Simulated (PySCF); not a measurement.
# C₅H₅NO: a tour of settings

Aim: see how C₅H₅NO (`C=Nc1ccoc1`) answers to the choice of functional, basis, grid and SCF options.

Programs: PySCF 2.14.0, with density-fitted response routines of our own. Each step states its level of theory. These are calculated values for one molecule in the gas phase, unless marked as measured. Atoms count from 0, in the outputs and in this text.

1 further run of the same task is left out (set aside as unsound or not needed).

## (1) The starting structure

12 atoms, charge 0, multiplicity 1; geometry from: GFN2-xTB.

Bonds of the start (Å): C0–N1 1.26, N1–C2 1.38, C2–C3 1.43, C3–C4 1.36, C4–O5 1.34, O5–C6 1.34, C6–C2 1.37, C0–H7 1.08, C0–H8 1.09, C3–H9 1.07, C4–H10 1.07, C6–H11 1.07.

## (2) J couplings: WP04/def2-TZVP

What the job is given:

```
{"job": {"kind": "j", "xc": "WP04", "basis": "def2-TZVP"}, "charge": 0, "multiplicity": 1}
C      2.372326     0.092866     0.180617
N      1.329403     0.709765     0.514684
C      0.068305     0.209769     0.284652
C     -1.086681     1.011747     0.041700
C     -2.125835     0.144615    -0.052877
O     -1.715225    -1.122032     0.134444
C     -0.387019    -1.086080     0.323221
H      3.324293     0.534303     0.436904
H      2.390525    -0.855989    -0.362545
H     -1.106216     2.075905    -0.062344
H     -3.170812     0.297236    -0.236516
H      0.108135    -2.012791     0.536754
```

Method: WP04/def2-TZVP indirect spin-spin coupling, non-relativistic, gas phase.

Launch:

```
OMP_NUM_THREADS=1 python probes_run.py task.json out
```

This one command runs all jobs of the session in turn.

Standard output:

```text
coarse grid: 10680 points
cycle   1  E = -330.8182134066  dE =  1.280e+00  |g| = 8.102e-01  |ddm| = 3.029e+00
cycle   2  E = -330.5944284908  dE =  2.238e-01  |g| = 1.323e+00  |ddm| = 2.485e+00
cycle   3  E = -330.9362346359  dE = -3.418e-01  |g| = 2.496e-01  |ddm| = 1.817e+00
cycle   4  E = -330.9490121265  dE = -1.278e-02  |g| = 6.947e-02  |ddm| = 1.882e-01
cycle   5  E = -330.9499115896  dE = -8.995e-04  |g| = 3.227e-02  |ddm| = 5.918e-02
cycle   6  E = -330.9501515611  dE = -2.400e-04  |g| = 7.106e-03  |ddm| = 2.962e-02
cycle   7  E = -330.9501610777  dE = -9.517e-06  |g| = 2.983e-03  |ddm| = 6.127e-03
final grid: 105104 points
cycle   8  E = -330.9360865425  dE = -1.060e-04  |g| = 8.552e-03  |ddm| = 1.086e-01
cycle   9  E = -330.9360628561  dE =  2.369e-05  |g| = 1.333e-02  |ddm| = 1.326e-02
cycle  10  E = -330.9361002527  dE = -3.740e-05  |g| = 2.943e-03  |ddm| = 9.361e-03
cycle  11  E = -330.9361021458  dE = -1.893e-06  |g| = 8.575e-04  |ddm| = 3.933e-03
cycle  12  E = -330.9361022608  dE = -1.150e-07  |g| = 4.414e-04  |ddm| = 7.996e-04
cycle  13  E = -330.9361022976  dE = -3.671e-08  |g| = 8.871e-05  |ddm| = 2.624e-04
cycle  14  E = -330.9361022990  dE = -1.495e-09  |g| = 4.070e-05  |ddm| = 9.357e-05
cycle  15  E = -330.9361022995  dE = -4.375e-10  |g| = 5.267e-06  |ddm| = 3.391e-05
converged SCF energy = -330.9361022995

Indirect spin-spin couplings (Hz)
  i      j    bonds     total        FC       PSO       DSO        SD
  0 C    1 N    1     -5.831   -10.994     7.787    -0.056    -2.568
  0 C    2 C    2     -4.917    -4.615    -0.248    -0.054         -
  0 C    3 C    3      6.366     5.971     0.485    -0.090         -
  0 C    4 C    4     -0.427    -0.405     0.063    -0.084         -
  0 C    6 C    3      6.768     6.696     0.067     0.006         -
  0 C    7 H    1    197.139   196.459     0.028     0.651         -
  0 C    8 H    1    168.833   168.166    -0.056     0.724         -
  0 C    9 H    4     -0.677    -0.706     0.354    -0.324         -
  0 C   10 H    5      0.788     0.872     0.258    -0.342         -
  0 C   11 H    4     -1.799    -1.685    -0.184     0.070         -
  1 N    2 C    1     -0.357    -1.746     2.031    -0.120    -0.520
  1 N    3 C    2     -8.151    -8.332     0.134    -0.003     0.050
  1 N    4 C    3     -2.055    -1.985     0.023     0.033    -0.126
  1 N    5 O    3     -0.468    -0.290    -0.005    -0.021    -0.152
  1 N    6 C    2      2.881     2.755    -0.449     0.008     0.566
  1 N    7 H    2    -12.504   -13.903     1.351     0.209    -0.161
  1 N    8 H    2      4.780     3.399     1.248     0.260    -0.128
  1 N    9 H    3     -0.153    -0.251     0.109    -0.011    -0.000
  1 N   10 H    4     -0.546    -0.608    -0.076     0.157    -0.019
  1 N   11 H    3     -0.458    -0.535    -0.039     0.065     0.050
  2 C    3 C    1     68.569    73.016    -4.753     0.307         -
  2 C    4 C    2      3.959     3.996    -0.073     0.036         -
  2 C    5 O    2      1.140     0.051     1.088     0.001         -
  2 C    6 C    1     81.249    88.622    -7.698     0.325         -
  2 C    7 H    3     18.558    18.807     0.290    -0.539         -
  2 C    8 H    3     11.537    11.706    -0.246     0.077         -
  2 C    9 H    2      0.817     1.549    -0.474    -0.259         -
  2 C   10 H    3      7.373     7.654     0.273    -0.553         -
  2 C   11 H    2      8.967    10.099    -0.767    -0.366         -
  3 C    4 C    1     78.561    86.328    -8.021     0.254         -
  3 C    5 O    2      2.402     0.841     1.541     0.020         -
  3 C    6 C    2      8.444     8.519    -0.088     0.012         -
  3 C    7 H    4     -0.889    -0.866     0.295    -0.318         -
  3 C    8 H    4     -0.810    -0.825     0.268    -0.254         -
  3 C    9 H    1    193.852   192.600     0.323     0.928         -
  3 C   10 H    2     11.538    12.675    -0.608    -0.529         -
  3 C   11 H    3      5.431     5.732     0.317    -0.618         -
  4 C    5 O    1     31.695    24.812     7.020    -0.137         -
  4 C    6 C    2      1.436     1.859    -0.393    -0.030         -
  4 C    7 H    5      0.482     0.573     0.228    -0.319         -
  4 C    8 H    5      0.169     0.276     0.126    -0.233         -
  4 C    9 H    2     10.857    12.190    -0.901    -0.432         -
  4 C   10 H    1    220.614   219.617     0.005     0.992         -
  4 C   11 H    3      7.378     7.691     0.411    -0.725         -
  5 O    6 C    1     31.253    24.357     7.038    -0.141         -
  5 O    9 H    3     -2.806    -3.174     0.015     0.354         -
  5 O   10 H    2    -20.659   -21.634     0.793     0.182         -
  5 O   11 H    2    -20.365   -21.286     0.750     0.171         -
  6 C    7 H    4     -2.046    -2.007     0.265    -0.304         -
  6 C    8 H    4     -0.992    -1.084    -0.210     0.302         -
  6 C    9 H    3      5.621     5.836     0.376    -0.592         -
  6 C   10 H    3      5.606     5.930     0.402    -0.726         -
  6 C   11 H    1    219.534   218.532    -0.076     1.078         -
  7 H    8 H    2     17.704    18.263     2.907    -3.466         -
  7 H   10 H    6     -0.368    -0.117     0.917    -1.169         -
  7 H   11 H    5      0.598     0.834     0.741    -0.977         -
  8 H   10 H    6     -0.402    -0.168     0.851    -1.085         -
  8 H   11 H    5      1.024     0.715    -1.187     1.495         -
  9 H   10 H    3      1.557     1.918     0.899    -1.261         -
  9 H   11 H    4      0.276     0.841     1.800    -2.365         -
 10 H   11 H    4      1.569     2.080     1.967    -2.478         -
```

Wall time 94 s (1 thread, shared host).

The basis is not made for couplings: without tight functions at the nuclei these values are rough.

A choice of the couplings up to four bonds, sorted by the number of bonds; isotopes 13C, 1H, 15N, 17O:

```
   pair  bonds  J (Hz)  Fermi contact (Hz)  dihedral (°)
 C4–H10      1   220.6               219.6             –
 C6–H11      1   219.5               218.5             –
  C0–H7      1   197.1               196.5             –
  C3–H9      1   193.9               192.6             –
  C0–H8      1   168.8               168.2             –
  C2–C6      1    81.2                88.6             –
  C3–C4      1    78.6                86.3             –
  C2–C3      1    68.6                73.0             –
  C4–O5      1    31.7                24.8             –
 O5–H10      2   -20.7               -21.6             –
 O5–H11      2   -20.4               -21.3             –
  H7–H8      2    17.7                18.3             –
  N1–H7      2   -12.5               -13.9             –
 C3–H10      2    11.5                12.7             –
  C4–H9      2    10.9                12.2             –
 C2–H11      2     9.0                10.1             –
  C3–C6      2     8.4                 8.5             –
  N1–C3      2    -8.2                -8.3             –
  C2–H7      3    18.6                18.8          -177
  C2–H8      3    11.5                11.7             3
 C4–H11      3     7.4                 7.7           177
 C2–H10      3     7.4                 7.7          -179
  C0–C6      3     6.8                 6.7            36
  C0–C3      3     6.4                 6.0          -149
  C6–H9      3     5.6                 5.8          -179
 C6–H10      3     5.6                 5.9           179
 C3–H11      3     5.4                 5.7          -176
  C6–H7      4    -2.0                -2.0             –
 C0–H11      4    -1.8                -1.7             –
H10–H11      4     1.6                 2.1             –
```

The spin-dipole term was solved for some atoms only; pairs without it lack that part.

The response was solved for the nuclei of C, H, N alone, so couplings that need other nuclei can be missing.

Quadrupole couplings from the field gradients of the same density:

```
atom  isotope  eQq/h (MHz)     η
  O5      17O       -8.758  0.09
  N1      14N       -5.617  0.37
```

## (3) Shielding tensors: LDA/pcSseg-0

The job, as its differences from that of step 2:

```diff
@@ -1,2 +1,2 @@
-{"job": {"kind": "j", "xc": "WP04", "basis": "def2-TZVP"}, "charge": 0, "multiplicity": 1}
+{"job": {"kind": "nmr", "xc": "LDA", "basis": "pcSseg-0", "pop": false}, "charge": 0, "multiplicity": 1}
 C      2.372326     0.092866     0.180617
```

Method: GIAO LDA/pcSseg-0 NMR shielding, non-relativistic, gas phase.

Standard output:

```text
coarse grid: 10680 points
cycle   1  E = -320.0509977848  dE =  1.145e+00  |g| = 4.172e-01  |ddm| = 3.967e+00
cycle   2  E = -319.9665985769  dE =  8.440e-02  |g| = 7.583e-01  |ddm| = 1.398e+00
cycle   3  E = -320.0877406791  dE = -1.211e-01  |g| = 1.730e-01  |ddm| = 8.455e-01
cycle   4  E = -320.0937058112  dE = -5.965e-03  |g| = 6.869e-02  |ddm| = 1.806e-01
cycle   5  E = -320.0946641029  dE = -9.583e-04  |g| = 2.463e-02  |ddm| = 7.846e-02
cycle   6  E = -320.0947864878  dE = -1.224e-04  |g| = 7.353e-03  |ddm| = 2.834e-02
cycle   7  E = -320.0947985663  dE = -1.208e-05  |g| = 2.263e-03  |ddm| = 1.005e-02
cycle   8  E = -320.0947998498  dE = -1.283e-06  |g| = 6.758e-04  |ddm| = 3.359e-03
final grid: 105104 points
cycle   9  E = -320.0058183562  dE = -3.170e-05  |g| = 4.284e-03  |ddm| = 2.590e-02
cycle  10  E = -320.0058115658  dE =  6.790e-06  |g| = 6.902e-03  |ddm| = 1.136e-02
cycle  11  E = -320.0058213586  dE = -9.793e-06  |g| = 2.294e-03  |ddm| = 8.121e-03
cycle  12  E = -320.0058226542  dE = -1.296e-06  |g| = 2.106e-04  |ddm| = 2.176e-03
cycle  13  E = -320.0058226618  dE = -7.533e-09  |g| = 1.221e-04  |ddm| = 3.675e-04
cycle  14  E = -320.0058226655  dE = -3.741e-09  |g| = 2.966e-05  |ddm| = 1.518e-04
cycle  15  E = -320.0058226657  dE = -1.565e-10  |g| = 1.125e-05  |ddm| = 3.441e-05
converged SCF energy = -320.0058226657

GIAO shielding tensors (ppm)
atom      isotropic    diamagn.    paramagn.     s11        s22        s33       span
  0 C       30.786     253.037    -222.251    -45.499      6.410    131.447    176.946
  1 N     -145.124     330.082    -475.206   -565.629   -143.596    273.853    839.483
  2 C       37.621     259.110    -221.489    -24.303     22.290    114.877    139.180
  3 C       66.058     255.783    -189.725    -21.310     64.835    154.650    175.960
  4 C       35.417     260.306    -224.889    -36.666     39.564    103.352    140.018
  5 O       31.814     413.975    -382.162   -138.962    -42.603    277.005    415.967
  6 C       56.545     256.824    -200.279      8.516     46.725    114.394    105.879
  7 H       24.636      27.718      -3.082     23.008     25.040     25.860      2.852
  8 H       24.138      29.489      -5.352     22.167     24.747     25.499      3.332
  9 H       26.049      29.074      -3.025     24.909     25.922     27.317      2.408
 10 H       25.389      28.654      -3.266     23.383     25.580     27.203      3.820
 11 H       25.647      30.531      -4.884     23.127     26.109     27.705      4.578
```

It took 18 s on 1 thread, shared host.

Shifts follow as δ = σ(reference) − σ, with reference shieldings (ppm) from runs at the same level and on the same kind of geometry: ¹H TMS 32.71, ¹³C TMS 192.6, ¹⁵N NH3 275.1, ¹⁷O H2O 348.3. The references are single molecules in the gas phase, so shifts against H2O, NH3, PH3, H3PO4 or CFCl3 are not on the usual liquid scales and can be off by tens of ppm.

```
atoms                                         environment  σ (ppm)  δ (ppm)
   C0                                          C=N carbon     30.8    161.9
   C4                 aromatic CH next to the ring oxygen     35.4    157.2
   C2                    aromatic carbon bearing nitrogen     37.6    155.0
   C6                 aromatic CH next to the ring oxygen     56.5    136.1
   C3                                         aromatic CH     66.1    126.6
   H8                            hydrogen on a C=N carbon    24.14     8.57
   H7                            hydrogen on a C=N carbon    24.64     8.07
  H10  hydrogen on an aromatic CH next to the ring oxygen    25.39     7.32
  H11  hydrogen on an aromatic CH next to the ring oxygen    25.65     7.06
   H9                          hydrogen on an aromatic CH    26.05     6.66
   N1                                      imine nitrogen   -145.1    420.2
   O5                                aromatic ring oxygen     31.8    316.5
```

Ring of atoms C2, C3, C4, O5, C6: NICS(0) -10.0, NICS(1) -9.7, NICS(1)zz -23.2 ppm (means of both faces).

[end of part 1 of 2]
